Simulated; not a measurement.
# Si5C: from a guess to a relaxed structure

The task: take a trial cell of Si5C to zero force and stress.

Method: DFT PBE, scalar-relativistic, plane waves, PAW.

## 1. Starting point

The structure is cubic, space group F-43m (No. 216). Conventional cell: a = 7.006 Å, b = 7.006 Å, c = 7.006 Å, α = 90.00°, β = 90.00°, γ = 90.00°. Si (site symmetry 3m) is surrounded by 6 Si at 2.48 Å. Around Si (site symmetry -43m) lie 12 Si at 2.90 Å and 4 C at 3.03 Å. C (site symmetry -43m) is surrounded by 16 Si at 2.90 to 3.03 Å.

As a file:

```cif
data_structure
_symmetry_space_group_name_H-M 'P 1'
_symmetry_Int_Tables_number 1
_cell_length_a 4.9543
_cell_length_b 4.9543
_cell_length_c 4.9543
_cell_angle_alpha 60.000
_cell_angle_beta 60.000
_cell_angle_gamma 60.000
_cell_volume 85.99
loop_
_atom_site_label
_atom_site_type_symbol
_atom_site_fract_x
_atom_site_fract_y
_atom_site_fract_z
_atom_site_occupancy
Si1 Si 0.12500 0.62500 0.62500 1
Si2 Si 0.62500 0.62500 0.62500 1
Si3 Si 0.62500 0.12500 0.62500 1
Si4 Si 0.62500 0.62500 0.12500 1
Si5 Si 0.25000 0.25000 0.25000 1
C1 C 0.00000 0.00000 0.00000 1
```

The cell is invented: species swapped into a database cell of LuCu5 (F-43m, No. 216), with C on the Lu sites and Si on the Cu sites. The dimensions are guesses.

## 2. The guess as it stands, on a coarse mesh

input.yaml

```yaml
crystal:
  lattice:
    - [0.0, 3.50321824, 3.50321824]
    - [3.50321824, 0.0, 3.50321824]
    - [3.50321824, 3.50321824, 0.0]
  atoms:
    - { symbol: Si, position: [0.125, 0.625, 0.625] }
    - { symbol: Si, position: [0.625, 0.625, 0.625] }
    - { symbol: Si, position: [0.625, 0.125, 0.625] }
    - { symbol: Si, position: [0.625, 0.625, 0.125] }
    - { symbol: Si, position: [0.25, 0.25, 0.25] }
    - { symbol: C, position: [0.0, 0.0, 0.0] }
basis:
  ecutwfc: 420
kpoints:
  mp_grid: { grid: [4, 4, 4] }
hamiltonian:
  xc: pbe
scf:
  occupations: { method: gaussian, width: 0.1 }
  lower_state_search: "off"
output:
  forces: true
  stress: true
  eigenvalues: true
```

The run is started by

```
$ dft run input.yaml --threads 1 --pin off --max-ram 2560MiB --backend cpu --events-out ev --progress --plain --runs-dir out
```

Log (excerpt; [...] marks lines left out):

```text
Warning: RAYON_NUM_THREADS=1 ignored (pool sized by the plan → 1); use --threads N
[...]
Pseudopotentials: kind: paw
Pseudopotential: Si, paw, valence charge 4, recommended cutoff 420 eV (normal), Si.paw
Pseudopotential: C, paw, valence charge 4, recommended cutoff 420 eV (normal), C.paw
Functional definition: PBE
[...]
Crystal: 6 atoms, lattice volume = 85.987 Å³
Basis set: ecut = 420 eV, 1687 PW (Γ), exchange–correlation on 72×72×72 points (8 copies of the dense FFT grid, shifted against one another)
Bands: 18, of which v1, the nominal top of the filled ones, is band 12 counted from 1 (11 counted from 0)
Symmetry: 24 space group operations
Space group: F-43m (ITA 216), of the structure as read, at distance tolerance 4.4e-5 Å
k-points: 8 of 64 (time reversal used)
[...]
SCF iter   1: F=—  HF=-3421.524879 eV  |F-HF|=—  |Δ(HF+E_count)|=         —  Δρ=4.47e-3  dr2=3.62e-2  ethr=1.77e-3  ⟨swp⟩=6.2  Hψ=861  notcnv=0
[...]
SCF iter   6: F=-3421.519366 eV  HF=-3421.519366 eV  |F-HF|=2.83e-8  |Δ(HF+E_count)|=   8.29e-7  Δρ=7.12e-6  dr2=1.63e-8  ethr=4.17e-10  ⟨swp⟩=7.1  Hψ=740  notcnv=0
[...]
SCF converged after 6 iterations
Free energy (F): -3421.519366 eV
[...]
E sigma→0 (E₀):  -3421.510001 eV
Entropy (-TS):   -0.018730 eV (-3.122 meV/atom)
Fermi energy:    9.344650 eV
[...]
--- Forces (eV/Å), atoms counted from 1 ---
  atom   1  Si     0.12938113    -0.12938113    -0.12938113
  atom   2  Si     0.12938113     0.12938113     0.12938113
  atom   3  Si    -0.12938113     0.12938113    -0.12938113
  atom   4  Si    -0.12938113    -0.12938113     0.12938113
  atom   5  Si    -0.00000000     0.00000000    -0.00000000
  atom   6  C      0.00000000     0.00000000    -0.00000000
[...]
--- Stress (GPa, compression-positive) ---
       -0.346031      -0.000000      -0.000000
       -0.000000      -0.346031       0.000000
       -0.000000       0.000000      -0.346031
  P = ⅓ Tr σ = -0.3460 GPa (-3.460 kbar)
--- Band table (eV; the first three rows and the last of 8) ---
  k-point 0: bands = ["-4.9343", "1.0292", "2.0245", "4.2270", "4.2270", "4.2270", "4.3020", "4.3020", "4.3020", "4.4030", "7.3307", "7.3307", "7.3307", "7.4923", "7.4923", "13.3187", "13.3187", "13.3187"]
[...]
```

Wall time 0.51 s (1 thread of AMD EPYC 9B45 (Zen 5), shared host); peak memory 0.35 GiB.

From the probe: pressure -0.3 GPa, largest force 0.22 eV/Å, gap on this mesh none (metal). The relaxation goes to the converged mesh at once.

## 3. Spin check on a coarse mesh

Changes to input.yaml since step 2:

```diff
@@ -11,3 +11,3 @@
     - { symbol: Si, position: [0.25, 0.25, 0.25] }
-    - { symbol: C, position: [0.0, 0.0, 0.0] }
+    - { symbol: C, position: [0.0, 0.0, 0.0], spin: 1.0 }
 basis:
@@ -25 +25,4 @@
   eigenvalues: true
+  populations: true
+magnetization:
+  spin_polarized: true
```

The run is started by

```
$ dft run input.yaml --threads 1 --pin off --max-ram 2560MiB --backend cpu --events-out ev --progress --plain --runs-dir out
```

Log (excerpt; [...] marks lines left out):

```text
[...]
SCF converged after 23 iterations
Magnetization: 0.0000 μB (12.0000 up, 12.0000 down)
Absolute magnetization: 0.0000 μB (∫|ρ↑−ρ↓|, with the PAW one-centre terms)
Spin contamination: 0.0000 ħ² per cell (⟨S²⟩ above its minimum at these occupations)
Per-site moments (μB) at R_I (Å): [(-1.8447613725003082e-7, 1.0218241165606659), (-1.8447613721932736e-7, 1.0218241165606659), (-1.844761373103935e-7, 1.0218241165606659), (-1.8447613725714585e-7, 1.0218241165606659), (-1.510617272079279e-7, 1.19819498502095), (3.5334467058834052e-6, [...]
Free energy (F): -3421.519366 eV
[...]
E sigma→0 (E₀):  -3421.510001 eV
Entropy (-TS):   -0.018730 eV (-3.122 meV/atom)
Fermi energy:    9.344661 eV
[...]
--- Forces (eV/Å), atoms counted from 1 ---
  atom   1  Si     0.12936705    -0.12936705    -0.12936705
  atom   2  Si     0.12936705     0.12936705     0.12936705
  atom   3  Si    -0.12936705     0.12936705    -0.12936705
  atom   4  Si    -0.12936705    -0.12936705     0.12936705
  atom   5  Si    -0.00000000     0.00000000     0.00000000
  atom   6  C      0.00000000     0.00000000    -0.00000000
[...]
--- Stress (GPa, compression-positive) ---
       -0.346073      -0.000000      -0.000000
       -0.000000      -0.346073       0.000000
       -0.000000       0.000000      -0.346073
  P = ⅓ Tr σ = -0.3461 GPa (-3.461 kbar)
--- Band table (eV; the first three rows and the last of 16) ---
  k-point 0 ↑: bands = ["-4.9343", "1.0292", "2.0245", "4.2270", "4.2270", "4.2270", "4.3020", "4.3020", "4.3020", "4.4030", "7.3307", "7.3307", "7.3307", "7.4923", "7.4923", "13.3187", "13.3187", "13.3187", "16.2473"]
[...]
--- Löwdin populations: 6 sites ---
  site symbol       q [e]    m [muB]
     0     Si      3.7812    -0.0000
     1     Si      3.7812    -0.0000
     2     Si      3.7812    -0.0000
     3     Si      3.7812    -0.0000
     4     Si      3.8014    -0.0000
     5      C      4.5203     0.0000
  spilling = 0.023065 (of n_electrons = 24.000000)
```

Wall time 2 s (1 thread of AMD EPYC 9B45 (Zen 5), shared host); peak memory 0.38 GiB.

By site:

```
atom  Löwdin electrons
 Si1              3.78
 Si2              3.78
 Si3              3.78
 Si4              3.78
 Si5              3.80
  C6              4.52
```

The Löwdin counts miss 0.55 of the 24 electrons, which the atomic orbitals do not span, so they are no charges.

The same cell is solved with trial moments on C. The largest site moment that stays is 0.00 μB and the cell's total 0.00 μB. The workflow keeps spin only above 0.25 μB on a site, so the next run goes without spin.

(Continued in part 2 of 2.)
